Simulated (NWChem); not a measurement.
System: C3H5N2 cation; SMILES [nH]1[nH+]ccc1

All runs: NWChem. The geometry was optimised at PBE0/def2-SVP. Level: M05-2X/def2-SVP with SMD (1 M gas to 1 M solution), gas-phase geometry. Reactions with the solvent are ignored.

Task: Estimate the computed values for solvent water. Quantities: solvation free energy (kcal/mol); cavity-dispersion-structure term (kcal/mol).

Result: solvation free energy (kcal/mol): -63.5
cavity-dispersion-structure term (kcal/mol): 3.5
